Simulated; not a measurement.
# CsMn2: a trial structure relaxed, part 2 of 2

Aim: relax CsMn2 from this start, fluorite type (Fm-3m, No. 225), and see where it ends.

DFT PBE, scalar-relativistic, plane waves, PAW.

### Step 4. Relaxing cell and atoms

Input file input.yaml:

```yaml
crystal:
  lattice:
    - [0.0, 4.0903886382, 4.0903886382]
    - [4.0903886382, 0.0, 4.0903886382]
    - [4.0903886382, 4.0903886382, 0.0]
  atoms:
    - { symbol: Cs, position: [0.0, 0.0, 0.0] }
    - { symbol: Mn, position: [0.25, 0.25, 0.25], spin: 5.05 }
    - { symbol: Mn, position: [0.75, 0.75, 0.75], spin: 5.05 }
basis:
  ecutwfc: 420
kpoints:
  mp_grid: { grid: [10, 10, 10] }
hamiltonian:
  xc: pbe
scf:
  occupations: { method: gaussian, width: 0.1 }
output:
  forces: true
  stress: true
  eigenvalues: true
  populations: true
magnetization:
  spin_polarized: true
relax:
  adjacent_minimum: "off"
  f_tol: 0.01
  max_steps: 80
  cell: { stress_tol: 0.05 }
```

The run is started by

```bash
> dft run input.yaml --threads 1 --pin off --max-ram 2560MiB --backend cpu --events-out ev --progress --plain --runs-dir out
```

The log of the run (excerpt; [...] marks lines left out):

```text
Warning: where an SCF of this run starts from atoms to list the orders of its open shells, Mn (sites 1, 2, from 0) starts with 5.00 μB on its 3d shell, in the place of the 5.05 μB that the deck gives it: its open shells can hold no more by Hund's first rule. To start from spheres of the [...]
Warning: RAYON_NUM_THREADS=1 ignored (pool sized by the plan → 1); use --threads N
[...]
Pseudopotentials: kind: paw
Pseudopotential: Cs, paw, valence charge 9, recommended cutoff 420 eV (normal), Cs.paw
Pseudopotential: Mn, paw, valence charge 15, recommended cutoff 420 eV (normal), Mn.paw
Functional definition: PBE
[...]
Crystal: 3 atoms, lattice volume = 136.875 Å³
Basis set: ecut = 420 eV, 2685 PW (Γ), exchange–correlation on 80×80×80 points (8 copies of the dense FFT grid, shifted against one another)
Bands: 30, of which v1, the nominal top of the filled ones, is band 20 counted from 1 (19 counted from 0)
Symmetry: 48 space group operations
Space group: Fm-3m (ITA 225), of the structure as read, at distance tolerance 5.2e-5 Å
[...]
  atom   3  Mn    -0.00000000     0.00000000     0.00000000
[...]
--- Stress (GPa, compression-positive) ---
        0.004606       0.000000       0.000000
        0.000000       0.004606       0.000000
        0.000000       0.000000       0.004606
  P = ⅓ Tr σ = 0.0046 GPa (0.046 kbar)
--- Band table (eV; the first three rows and the last of 94) ---
[...]
--- Relaxed structure (3 steps of the walk, 3 accepted, 1 SCFs on fresh bases) ---
  F+E_penalty+E_count = -13462.55873810 eV   max|allowed force component| = 7.440e-17 eV/Å   (the final SCF, on the basis selected at the relaxed cell)
  cell:  # Å, volume = 141.9610 Å³
    - [2.802454618092575e-34, 4.140438686893635, 4.140438686893635]
    - [4.140438686893635, 5.318294559334773e-34, 4.140438686893635]
    - [4.140438686893635, 4.140438686893635, -4.139989776727669e-35]
  atoms:
    - { symbol: Cs, position: [-7.930758020843679e-34, 7.088799583256688e-34, -1.6937260996895593e-34] }
    - { symbol: Mn, position: [0.25, 0.25, 0.25] }
    - { symbol: Mn, position: [0.75, 0.75, 0.75] }
--- Löwdin populations: 3 sites ---
  site symbol       q [e]    m [muB]
     0     Cs      8.7169    -0.0566
     1     Mn     14.8969     4.7389
     2     Mn     14.8969     4.7389
  spilling = 0.012545 (of n_electrons = 39.000000)
```

It took 99 s on 1 thread of Arm Neoverse V1, shared host; peak memory 0.61 GiB.

The steps of the relaxation:

| step | E - E(step 1) (eV/cell) | largest force component (eV/Å) | pressure (GPa) | volume (Å³) |
| --- | --- | --- | --- | --- |
| 1 | 0.0000 | 0.0000 | 0.21 | 136.87 |
| 2 | -0.0010 | 0.0000 | 0.17 | 137.80 |
| 3 | -0.0029 | 0.0000 | 0.01 | 141.96 |
| 4 | -0.0033 | 0.0000 | 0.00 | 141.96 |

Step 1 is the start. Step 4 repeats the geometry before it on a plane-wave basis chosen anew for that cell, so its energy need not be comparable with the rows above.

Lengths and angles in the start's conventional setting:

|  | before | after | change |
| --- | --- | --- | --- |
| a (Å) | 8.181 | 8.281 | +1.2 % |
| b (Å) | 8.181 | 8.281 | +1.2 % |
| c (Å) | 8.181 | 8.281 | +1.2 % |
| volume (Å³/atom) | 45.62 | 47.32 | +3.7 % |
| shortest distance (Å) | 3.542 | 3.586 | +1.2 % |
| space group (0.01 Å) | Fm-3m | Fm-3m | same |

The run keeps the 48 symmetry operations of the start, so it could not have lowered the symmetry.

Per atom:

| atom | moment in the atom's sphere (μB) | Löwdin electrons |
| --- | --- | --- |
| Cs1 | -0.01 | 8.72 |
| Mn2 | 4.62 | 14.90 |
| Mn3 | 4.62 | 14.90 |

The Löwdin counts miss 0.49 of the 39 electrons, which the atomic orbitals do not span, so they are no charges.

### Step 5. Results

This closing draws on all 2 parts. Changes of volume or cell count from the first structure of part 1.

Formation energies count from the elements, computed with the same settings in runs not shown here.

```
                          quantity                                                                      value
               cell (conventional)  a = 8.281 Å, b = 8.281 Å, c = 8.281 Å, α = 90.00°, β = 90.00°, γ = 90.00°
                       space group                                                            Fm-3m (No. 225)
                            volume                                                              47.32 Å³/atom
                   gap on the mesh                                                               none (metal)
formation energy from the elements                                                             +1.979 eV/atom
                    largest moment                                                                    4.62 μB
```

The space group stayed Fm-3m, and from the first guess the volume went from 23.33 to 47.32 Å³/atom. The formation energy of +1.98 eV/atom is positive, so the elements lie lower than this structure; another structure of the compound can lie lower.
